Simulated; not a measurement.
# CH6GeSi (SMILES [CH2]1[SiH2][GeH2]1): wB97M-V/cc-pVDZ

What is the electronic atomisation energy of CH6GeSi at wB97M-V/cc-pVDZ? 

The results are computed with an electronic-structure code.

65 further runs of the same task are left out: 65 set aside as unsound or not needed. Runs told in other sessions of the task aren't counted.

## 1. The molecule

CH6GeSi has 9 atoms, charge 0, and is taken as a singlet. As SMILES, `[CH2]1[SiH2][GeH2]1`. The shape is that of a PBE0-D4/def2-TZVP optimisation.

Bond lengths: C1–Si2 1.880 Å, C1–Ge3 2.007 Å, Si2–Ge3 2.297 Å, C1–H4 1.087 Å, C1–H5 1.087 Å, Si2–H6 1.482 Å, Si2–H7 1.482 Å, Ge3–H8 1.529 Å, Ge3–H9 1.529 Å. Some angles: C1–Si2–Ge3 56.4°, Si2–C1–Ge3 72.4°, C1–Ge3–Si2 51.3°, C1–Si2–H6 117.1°, C1–Si2–H7 117.1°, Ge3–Si2–H6 121.0°, Ge3–Si2–H7 120.9°, Si2–C1–H4 117.9°, Si2–C1–H5 117.9°, Ge3–C1–H4 115.8°.

## 2. A single-point energy at wB97M-V/cc-pVDZ

Input file run.yaml:

```yaml
crystal:
  periodic: [false, false, false]
  atoms:
    - symbol: C
      position_ang: [-0.726700, 0.082100, -0.693700]
    - symbol: Si
      position_ang: [0.887500, 0.879500, -0.151400]
    - symbol: Ge
      position_ang: [-0.040700, -0.948100, 0.885700]
    - symbol: H
      position_ang: [-1.647500, 0.636600, -0.532900]
    - symbol: H
      position_ang: [-0.737600, -0.453300, -1.639500]
    - symbol: H
      position_ang: [0.802100, 2.227300, 0.458900]
    - symbol: H
      position_ang: [2.050400, 0.731400, -1.058000]
    - symbol: H
      position_ang: [0.399400, -2.377500, 0.568600]
    - symbol: H
      position_ang: [-0.898400, -0.824300, 2.145300]
basis:
  gaussian: {orbitals: cc-pVDZ}
hamiltonian: {xc: {name: wB97M-V}}
output: {orbitals: {seedname: orbitals}}
accuracy: high
```

Run with:

```console
dft run run.yaml --threads 1 --pin off --max-ram 3480MiB --events-out events.jsonl --progress --plain --runs-dir runs
```

Log:

```text
Warning: RAYON_NUM_THREADS=1 ignored (pool sized by the plan → 1); use --threads N
Functional definition: wB97M-V
  name "wB97M-V"
  parameter omega = 0.3/bohr
  parameter cx = 0.15
  parameter cx01 = 1.007
  parameter cx10 = 0.259
  parameter css00 = 0.443
  parameter css04 = -1.437
  parameter css10 = -4.535
  parameter css20 = -3.390
  parameter css43 = 4.278
  parameter cos00 = 1.000
  parameter cos10 = 1.358
  parameter cos20 = 2.924
  parameter cos21 = -8.812
  parameter cos60 = -1.390
  parameter cos61 = 9.142
  parameter b = 6.0
  parameter c = 0.01
  gx(w, u) = 1 - cx + cx01*u + cx10*w
  gss(w, u) = css00 + css04*u^4 + css10*w + css20*w^2 + css43*w^4*u^3
  gos(w, u) = cos00 + cos10*w + (cos20 + cos21*u)*w^2 + (cos60 + cos61*u)*w^6
  exchange = spin_sum(e_x_unif_sr(omega)*gx(b97_w, b97_u_x)) + cx*exact_x_sr(omega) + exact_x_lr(omega)
  correlation = spin_sum(e_c_pw_mod_same_spin*gss(b97_w, b97_u_same))
      + integral(e_c_pw_mod_opposite_spin*gos(b97_w_opposite, b97_u_opposite)) + vv10(b, c)
2079 factors; integrals over basis functions are off by at most 4.8e-9 eV
393 factors; integrals over basis functions are off by at most 2.5e-9 eV
mean field evaluation 1: about -65520.6614 eV, gradient 3.4e1 eV
mean field evaluation 2: about -65521.0245 eV, gradient 3.1e1 eV
mean field evaluation 4: about -65523.5565 eV, gradient 4.4e-1 eV
mean field evaluation 8: about -65523.6414 eV, gradient 3.3e-2 eV
mean field evaluation 16: about -65523.6414 eV, gradient 4.1e-5 eV
mean field -65523.64144855 eV, -2407.9494097149 hartree, gradient 8.1e-8 eV, S^2 0.000000; 0 other end points of the search recorded, 0 dependent functions left out
reference -65523.64145330 eV, -2407.9494098895 hartree; 29, 29 occupied and 60, 60 virtual orbitals, 2079 factors
Total energy: -65523.64145330 eV, -2407.9494098895 hartree
```

It took 69 s on 1 thread of Arm Neoverse V2, shared host; peak memory 0.63 GiB.

## 3. The C atom

Input file in.yaml:

```yaml
crystal:
  periodic: [false, false, false]
  atoms:
    - {symbol: C, position_ang: [0.000000, 0.000000, 0.000000]}
basis:
  gaussian:
    orbitals: cc-pVDZ
hamiltonian:
  xc: {name: wB97M-V}
magnetization:
  spin_polarized: true
  initial_magnetization: 2
total_charge: 0
accuracy: high
```

Run the same way, it converges to -37.83841 Eh (log not shown).

## 4. The Ge atom

Input file input.yaml:

```yaml
crystal:
  periodic: [false, false, false]
  atoms:
    - {symbol: Ge, position_ang: [0.000000, 0.000000, 0.000000]}
basis:
  gaussian:
    orbitals: cc-pVDZ
magnetization:
  spin_polarized: true
  initial_magnetization: 2
hamiltonian:
  xc: {name: wB97M-V}
accuracy: high
```

Run the same way, it converges to -2076.77955 Eh (log not shown).

## 5. The H atom, same level

Input file molecule.yaml:

```yaml
crystal:
  periodic: [false, false, false]
  atoms:
    - {symbol: H, position_ang: [0.000000, 0.000000, 0.000000]}
basis:
  gaussian: {orbitals: cc-pVDZ}
hamiltonian: {xc: {name: wB97M-V}}
magnetization: {spin_polarized: true, initial_magnetization: 1}
accuracy: high
```

Run the same way, it converges to -0.49171 Eh (log not shown).

## 6. The Si atom

Input file run.yaml:

```yaml
crystal:
  periodic: [false, false, false]
  atoms:
    - symbol: Si
      position_ang: [0.000000, 0.000000, 0.000000]
basis:
  gaussian:
    orbitals: cc-pVDZ
magnetization:
  spin_polarized: true
  initial_magnetization: 2
hamiltonian:
  xc: {name: wB97M-V}
accuracy: high
```

Run the same way, it converges to -289.35038 Eh (log not shown).

## 7. What came out

Level: wB97M-V/cc-pVDZ.

| quantity | value |
| --- | --- |
| molecule: total energy | -2407.94941 Eh |
| molecule: HOMO energy | -8.52 eV |
| molecule: LUMO energy | 1.71 eV |
| molecule: HOMO–LUMO gap | 10.23 eV |
| C atom: total energy | -37.83841 Eh |
| C atom: ⟨S²⟩ | 2.001 |
| Ge atom: total energy | -2076.77955 Eh |
| Ge atom: ⟨S²⟩ | 2.002 |
| H atom: total energy | -0.49171 Eh |
| H atom: ⟨S²⟩ | 0.750 |
| Si atom: total energy | -289.35038 Eh |
| Si atom: ⟨S²⟩ | 2.001 |
| electronic atomisation energy | 28.050 eV |

Taking the molecule apart into free atoms costs 28.05 eV (647 kcal/mol), before zero-point energy and without spin-orbit coupling.
